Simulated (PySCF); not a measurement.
# C6H11B: a tour of settings

Aim: see how C6H11B (`C=C/C=C/B(C)C`) answers to the choice of functional, basis, grid and SCF options, and what happens with inputs that are wrong on purpose.

Computed with PySCF 2.14.0, with density-fitted response routines of our own, on a single molecule in the gas phase. Atoms count from 0, in the outputs and in this text.

**1. The starting structure**

18 atoms, charge 0, multiplicity 1; geometry from: GFN2-xTB.

Bonds of the start (Å): C0–C1 1.33, C1–C2 1.44, C2–C3 1.35, C3–B4 1.55, B4–C5 1.58, B4–C6 1.58, C0–H7 1.08, C0–H8 1.08, C1–H9 1.08, C2–H10 1.08, C3–H11 1.09, C5–H12 1.09, C5–H13 1.09, C5–H14 1.09, C6–H15 1.09, C6–H16 1.09, C6–H17 1.09.

**2. Shielding tensors: PBE0/pcSseg-1**

What the job is given:

```
{"job": {"kind": "nmr", "xc": "PBE0", "basis": "pcSseg-1"}, "charge": 0, "multiplicity": 1}
C      3.555332     0.619105     0.187255
C      2.543253    -0.221741    -0.014237
C      1.166187     0.196653    -0.103651
C      0.130182    -0.634374    -0.317787
B     -1.355041    -0.215761    -0.456179
C     -2.389701    -1.310228    -0.936714
C     -1.848781     1.254109    -0.159322
H      3.392628     1.679455     0.295769
H      4.576044     0.282670     0.251624
H      2.731897    -1.283047    -0.119192
H      0.993134     1.259945     0.004089
H      0.380730    -1.686750    -0.427558
H     -2.034859    -1.839991    -1.819982
H     -3.381345    -0.921756    -1.156073
H     -2.503634    -2.070408    -0.162929
H     -2.838133     1.270775     0.293544
H     -1.943608     1.789132    -1.105545
H     -1.183045     1.838531     0.470471
```

Level: GIAO PBE0/pcSseg-1 NMR shielding, non-relativistic, gas phase.

The run is started by

```bash
OMP_NUM_THREADS=1 python probes_run.py task.json out
```

One launch serves the whole session: the jobs run in the order shown.

Output:

```text
coarse grid: 14424 points
cycle   1  E = -259.6096365956  dE =  6.091e-01  |g| = 5.176e-01  |ddm| = 3.655e+00
cycle   2  E = -259.5963790625  dE =  1.326e-02  |g| = 5.636e-01  |ddm| = 1.001e+00
cycle   3  E = -259.6814409723  dE = -8.506e-02  |g| = 1.087e-01  |ddm| = 5.856e-01
cycle   4  E = -259.6846401059  dE = -3.199e-03  |g| = 2.924e-02  |ddm| = 1.192e-01
cycle   5  E = -259.6848643679  dE = -2.243e-04  |g| = 7.342e-03  |ddm| = 2.820e-02
cycle   6  E = -259.6848784889  dE = -1.412e-05  |g| = 9.996e-04  |ddm| = 7.009e-03
cycle   7  E = -259.6848786398  dE = -1.509e-07  |g| = 7.227e-04  |ddm| = 1.583e-03
final grid: 137552 points
cycle   8  E = -259.7239090350  dE = -4.080e-05  |g| = 8.774e-03  |ddm| = 3.899e-02
cycle   9  E = -259.7239066903  dE =  2.345e-06  |g| = 9.322e-03  |ddm| = 1.532e-02
cycle  10  E = -259.7239291060  dE = -2.242e-05  |g| = 1.324e-03  |ddm| = 8.134e-03
cycle  11  E = -259.7239295501  dE = -4.441e-07  |g| = 1.733e-04  |ddm| = 1.129e-03
cycle  12  E = -259.7239295568  dE = -6.699e-09  |g| = 6.492e-05  |ddm| = 1.857e-04
cycle  13  E = -259.7239295579  dE = -1.094e-09  |g| = 1.201e-05  |ddm| = 6.410e-05
cycle  14  E = -259.7239295579  dE = -3.672e-11  |g| = 2.081e-06  |ddm| = 1.468e-05
converged SCF energy = -259.7239295579

GIAO shielding tensors (ppm)
atom      isotropic    diamagn.    paramagn.     s11        s22        s33       span
  0 C       54.282     253.280    -198.997    -56.201     58.148    160.900    217.101
  1 C       38.261     254.871    -216.611    -73.590     42.410    145.962    219.551
  2 C       26.987     256.969    -229.982    -81.912     20.382    142.491    224.403
  3 C       40.330     257.245    -216.915    -62.488     27.632    155.845    218.333
  4 B       24.982     188.038    -163.057    -39.795     -5.905    120.644    160.439
  5 C      171.563     252.487     -80.924    153.832    174.435    186.421     32.589
  6 C      176.412     254.063     -77.651    156.831    183.245    189.158     32.327
  7 H       25.808      31.469      -5.661     22.773     25.248     29.403      6.630
  8 H       25.876      27.328      -1.452     23.491     25.267     28.871      5.381
  9 H       24.872      31.463      -6.590     22.381     23.708     28.528      6.147
 10 H       24.352      36.647     -12.295     20.528     23.033     29.496      8.968
 11 H       24.985      34.926      -9.941     20.703     24.433     29.821      9.118
 12 H       30.804      30.562       0.241     26.987     29.423     36.001      9.014
 13 H       30.725      29.742       0.984     26.896     30.177     35.103      8.207
 14 H       30.912      30.402       0.510     27.164     29.224     36.348      9.184
 15 H       30.726      30.663       0.063     26.688     29.802     35.688      8.999
 16 H       31.081      30.681       0.400     27.159     29.305     36.778      9.619
 17 H       30.479      34.009      -3.530     25.838     29.917     35.683      9.845
```

Run time: 24 s. Hardware: 1 thread of Arm Neoverse V2, shared host; peak memory 0.78 GiB.

Shifts follow as δ = σ(reference) − σ, with reference shieldings (ppm) from runs at the same level and on the same kind of geometry: ¹H TMS 31.72, ¹³C TMS 186.9, ¹¹B BF3·OEt2 100.1. The references are single molecules in the gas phase. Atoms listed in one row are averaged.

```csv
atoms,environment,σ (ppm),δ (ppm),δ scaled to CDCl3
C2,alkene CH,27.0,159.9,154.2
C1,alkene CH,38.3,148.7,143.2
C3,alkene CH,40.3,146.6,141.2
C0,terminal =CH2 carbon,54.3,132.6,127.5
"C5, C6",methyl carbon bonded to B,174.0,12.9,10.7
H10,hydrogen on an alkene CH,24.35,7.36,7.05
H9,hydrogen on an alkene CH,24.87,6.84,6.56
H11,hydrogen on an alkene CH,24.99,6.73,6.45
H7,hydrogen on a terminal =CH2 carbon,25.81,5.91,5.68
H8,hydrogen on a terminal =CH2 carbon,25.88,5.84,5.61
"H12, H13, H14, H15, H16, H17",hydrogen on a methyl carbon bonded to B,30.79,0.93,0.98
B4,boron bonded to 3 C,25.0,75.1,–
```

The scaled column applies a straight-line fit of computed shieldings to shifts measured in CDCl3 (root-mean-square error 0.16 ppm for H, 1.9 ppm for C).

Charges from the same density, by scheme (e):

```csv
atoms,Mulliken,IAO,Hirshfeld,ESP fit
C0,-0.13,-0.29,-0.08,-0.47
C1,-0.17,-0.14,-0.04,-0.04
C2,-0.11,-0.08,-0.02,0.00
C3,-0.31,-0.28,-0.12,-0.59
B4,0.47,0.30,0.19,0.81
"C5, C6",-0.52,-0.57,-0.20,-0.75
```

Mayer bond orders: C0–C1 1.88, C1–C2 1.11, C2–C3 1.75, C3–B4 1.01, B4–C5 1.03, B4–C6 1.05.

The fields below are evaluated on a grid from the run's orbitals.

Frontier orbitals at PBE0/pcSseg-1, with the share of their density that lies nearest to each atom:

```csv
orbital,energy (eV),lies on
HOMO,-7.02,"C0, C3 about 27 % each; C1, C2 about 13 % each"
LUMO,-1.82,"B4 23 %; C0, C2 about 17 % each; C3 14 %"
```

ELF in a plane through or near 13 of the atoms.

Ten even steps from '0' (0.00) to '9' (1.00):
```
0000000000000000000000000000
0000000000000000000000000000
0000000000000000000000000000
0000000000000012100000000000
0000000000000177321100000000
0000028940271089656640000000
0000069980798058127850000000
0000059980999105535300000000
0000138950698105993000000000
0005983463624444133168300000
0009997583927358258899810000
0009997552747338592699810000
0004981279404874261278400000
0000000599708992036531000000
0000000699507992024310000000
0000000056002860000000000000
0000000000000000000000000000
0000000000000000000000000000
0000000000000000000000000000
0000000000000000000000000000
```
The map spans 14.4 Å across and 9.4 Å up, centred on the molecule. Atoms in the plane (x, y in Å): C0 (-3.6, 0.1), C1 (-2.5, -0.6), C2 (-1.2, 0.0), C3 (0.0, -0.6), B4 (1.4, 0.0), C5 (2.6, -1.0), C6 (1.6, 1.5), H7 (-3.6, 1.2), H8 (-4.6, -0.3), H9 (-2.5, -1.6), H10 (-1.2, 1.1), H11 (-0.1, -1.7), H13 (3.6, -0.5).

On the surface of density 0.002 e/bohr³ the electrostatic potential runs from -0.55 V near C3 to 0.87 V near H7.

**3. Ultraviolet spectrum: PBE0/def2-SVPD**

Settings changed since step 2:

```diff
@@ -1,2 +1,2 @@
-{"job": {"kind": "nmr", "xc": "PBE0", "basis": "pcSseg-1"}, "charge": 0, "multiplicity": 1}
+{"job": {"kind": "uv", "xc": "PBE0", "basis": "def2-SVPD", "nstates": 6, "ntriplets": 2}, "charge": 0, "multiplicity": 1}
 C      3.555332     0.619105     0.187255
```

With the program's defaults for keys left out, this is: TDDFT PBE0/def2-SVPD, vertical, gas phase, core orbitals frozen in the response.

Output:

```text
coarse grid: 14424 points
cycle   1  E = -259.4710397154  dE =  5.475e-01  |g| = 4.999e-01  |ddm| = 8.154e+00
cycle   2  E = -259.4554247835  dE =  1.561e-02  |g| = 5.527e-01  |ddm| = 1.870e+00
cycle   3  E = -259.5394599289  dE = -8.404e-02  |g| = 1.106e-01  |ddm| = 1.009e+00
cycle   4  E = -259.5428381278  dE = -3.378e-03  |g| = 3.140e-02  |ddm| = 2.643e-01
cycle   5  E = -259.5431058613  dE = -2.677e-04  |g| = 7.095e-03  |ddm| = 7.087e-02
cycle   6  E = -259.5431195457  dE = -1.368e-05  |g| = 9.658e-04  |ddm| = 1.430e-02
cycle   7  E = -259.5431196853  dE = -1.395e-07  |g| = 7.412e-04  |ddm| = 4.121e-03
final grid: 137552 points
cycle   8  E = -259.5815726068  dE = -4.490e-05  |g| = 8.526e-03  |ddm| = 2.993e-01
cycle   9  E = -259.5815700084  dE =  2.598e-06  |g| = 9.109e-03  |ddm| = 3.759e-02
cycle  10  E = -259.5815921137  dE = -2.211e-05  |g| = 1.345e-03  |ddm| = 1.742e-02
cycle  11  E = -259.5815925832  dE = -4.695e-07  |g| = 1.650e-04  |ddm| = 2.605e-03
cycle  12  E = -259.5815925894  dE = -6.203e-09  |g| = 6.521e-05  |ddm| = 6.814e-04
cycle  13  E = -259.5815925905  dE = -1.155e-09  |g| = 1.320e-05  |ddm| = 1.683e-04
cycle  14  E = -259.5815925906  dE = -4.650e-11  |g| = 3.450e-06  |ddm| = 4.832e-05
converged SCF energy = -259.5815925906

Static polarisability (au): isotropic 98.553, principal 61.381 83.141 151.136

Singlet excitations
state   eV       nm        f      main configurations
  1   4.9208    252.0   0.70664   H->L 0.93
  2   5.2348    236.8   0.02906   H-1->L 0.73, H-2->L 0.22
  3   5.3209    233.0   0.00807   H-2->L 0.75, H-1->L 0.21
  4   6.6244    187.2   0.03376   H-3->L 0.50, H->L+2 0.43
  5   6.6583    186.2   0.00092   H->L+1 0.94
  6   6.7735    183.0   0.00248   H-4->L 0.95

Triplet excitations (Tamm-Dancoff, eV): 2.7708 4.7862
```

It took 40 s on 1 thread of Arm Neoverse V2, shared host; peak memory 0.88 GiB.

The orbitals next to the gap, with their largest atomic shares:

```csv
orbital,eV,atoms
HOMO−3,-9.55,"C1 29 %, C2 26 %, C0 17 %"
HOMO−2,-8.65,"B4 23 %, C3 21 %, C5 19 %"
HOMO−1,-8.50,"C6 28 %, B4 24 %, C5 17 %"
HOMO,-7.03,"C3 26 %, C0 24 %, C2 17 %"
LUMO,-1.84,"C0 18 %, C2 18 %, B4 18 %"
LUMO+1,0.57,"B4 44 %, C5 7 %, C6 7 %"
LUMO+2,0.71,"C1 24 %, C0 18 %, B4 17 %"
```

With each of the 6 states as a Gaussian band of 0.4 eV half-width at 1/e, the curve within the window shown has maxima at 251 nm (ε 29,000), 187 nm (ε 1,500) L/(mol cm). Beyond the last state computed it falls off for lack of states. The curve at chosen wavelengths:

```json
{"nm": "175", "ε (L/mol/cm)": "457"}
{"nm": "179", "ε (L/mol/cm)": "917"}
{"nm": "184", "ε (L/mol/cm)": "1413"}
{"nm": "188", "ε (L/mol/cm)": "1470"}
{"nm": "193", "ε (L/mol/cm)": "1110"}
{"nm": "197", "ε (L/mol/cm)": "705"}
{"nm": "202", "ε (L/mol/cm)": "326"}
{"nm": "206", "ε (L/mol/cm)": "196"}
{"nm": "211", "ε (L/mol/cm)": "290"}
{"nm": "215", "ε (L/mol/cm)": "676"}
{"nm": "219", "ε (L/mol/cm)": "1552"}
{"nm": "224", "ε (L/mol/cm)": "3792"}
{"nm": "228", "ε (L/mol/cm)": "6842"}
{"nm": "233", "ε (L/mol/cm)": "12300"}
{"nm": "237", "ε (L/mol/cm)": "17516"}
{"nm": "242", "ε (L/mol/cm)": "23803"}
{"nm": "246", "ε (L/mol/cm)": "27510"}
{"nm": "250", "ε (L/mol/cm)": "29277"}
{"nm": "255", "ε (L/mol/cm)": "28455"}
{"nm": "259", "ε (L/mol/cm)": "25740"}
{"nm": "264", "ε (L/mol/cm)": "20806"}
{"nm": "268", "ε (L/mol/cm)": "16470"}
{"nm": "273", "ε (L/mol/cm)": "11452"}
{"nm": "277", "ε (L/mol/cm)": "8134"}
{"nm": "282", "ε (L/mol/cm)": "5007"}
{"nm": "286", "ε (L/mol/cm)": "3258"}
```

Leading natural transition orbitals of singlet state 1: the hole lies on C0, C3 about 24 % each; C1, C2 about 12 % each; the particle on B4 32 %; C2 17 %; C0, C3 about 10 % each.

Further results of this job:

```csv
property,computed
dipole moment (D),0.98
polarisability (Å³),14.60
HOMO–LUMO gap (eV),5.19
−ε(HOMO) (eV),7.03
```

**4. TDDFT and polarisability: PBE/def2-SVPD**

What the job is given:

```
{"job": {"kind": "uv", "xc": "PBE", "basis": "def2-SVPD", "nstates": 1, "ntriplets": 2, "tda": false, "scf": {"diis": false, "max_cycle": 88}}, "charge": 0, "multiplicity": 1}
C      2.844266     0.495284     0.149804
C      2.034602    -0.177393    -0.011390
C      0.932950     0.157322    -0.082921
C      0.104146    -0.507499    -0.254230
B     -1.084033    -0.172609    -0.364943
C     -1.911761    -1.048182    -0.749371
C     -1.479025     1.003287    -0.127458
H      2.714102     1.343564     0.236615
H      3.660835     0.226136     0.201299
H      2.185518    -1.026438    -0.095354
H      0.794507     1.007956     0.003271
H      0.304584    -1.349400    -0.342046
H     -1.627887    -1.471993    -1.455986
H     -2.705076    -0.737405    -0.924858
H     -2.002907    -1.656326    -0.130343
H     -2.270506     1.016620     0.234835
H     -1.554886     1.431306    -0.884436
H     -0.946436     1.470825     0.376377
```

Level: TDDFT PBE/def2-SVPD, vertical, gas phase, core orbitals frozen in the response.

Output:

```text
final grid: 137552 points
cycle   1  E = -257.7159214939  dE =  4.776e+00  |g| = 1.442e+00  |ddm| = 2.162e+02
cycle   2  E = -256.6044124840  dE =  1.112e+00  |g| = 2.471e+00  |ddm| = 2.680e+02
cycle   3  E = -252.7740523533  dE =  3.830e+00  |g| = 4.027e+00  |ddm| = 2.719e+02
cycle   4  E = -166.6792160369  dE =  8.609e+01  |g| = 1.142e+01  |ddm| = 4.683e+03
cycle   5  E = -152.0758225834  dE =  1.460e+01  |g| = 1.451e+01  |ddm| = 4.712e+03
cycle   6  E = -21.5388640319  dE =  1.305e+02  |g| = 2.064e+01  |ddm| = 1.782e+03
cycle   7  E = -12.7882986692  dE =  8.751e+00  |g| = 1.773e+01  |ddm| = 1.885e+03
cycle   8  E = 122.3568378764  dE =  1.351e+02  |g| = 2.169e+01  |ddm| = 2.055e+03
cycle   9  E = 18.7734906473  dE = -1.036e+02  |g| = 1.865e+01  |ddm| = 2.101e+03
cycle  10  E = 107.2374901789  dE =  8.846e+01  |g| = 2.093e+01  |ddm| = 2.368e+03
[... 68 cycles left out ...]
cycle  79  E = 73.9528554462  dE = -3.331e+01  |g| = 1.887e+01  |ddm| = 2.684e+03
cycle  80  E = 107.2581234283  dE =  3.331e+01  |g| = 2.052e+01  |ddm| = 2.684e+03
cycle  81  E = 73.9528554461  dE = -3.331e+01  |g| = 1.887e+01  |ddm| = 2.684e+03
cycle  82  E = 107.2581234281  dE =  3.331e+01  |g| = 2.052e+01  |ddm| = 2.684e+03
cycle  83  E = 73.9528554460  dE = -3.331e+01  |g| = 1.887e+01  |ddm| = 2.684e+03
cycle  84  E = 107.2581234280  dE =  3.331e+01  |g| = 2.052e+01  |ddm| = 2.684e+03
cycle  85  E = 73.9528554460  dE = -3.331e+01  |g| = 1.887e+01  |ddm| = 2.684e+03
cycle  86  E = 107.2581234283  dE =  3.331e+01  |g| = 2.052e+01  |ddm| = 2.684e+03
cycle  87  E = 73.9528554458  dE = -3.331e+01  |g| = 1.887e+01  |ddm| = 2.684e+03
cycle  88  E = 107.2581234287  dE =  3.331e+01  |g| = 2.052e+01  |ddm| = 2.684e+03
SCF not converged, last energy = 107.2581234287
```

It took 3.3 min on 1 thread of Arm Neoverse V2, shared host.

Diagnosis: The SCF swings between two densities 33.31 Eh apart: plain iteration without DIIS overshoots. Besides, the coordinates were scaled in this input. Cure: turn DIIS on, and undo the other change. Numbers printed on the way are no properties of the molecule.

(Continued in part 2 of 2.)
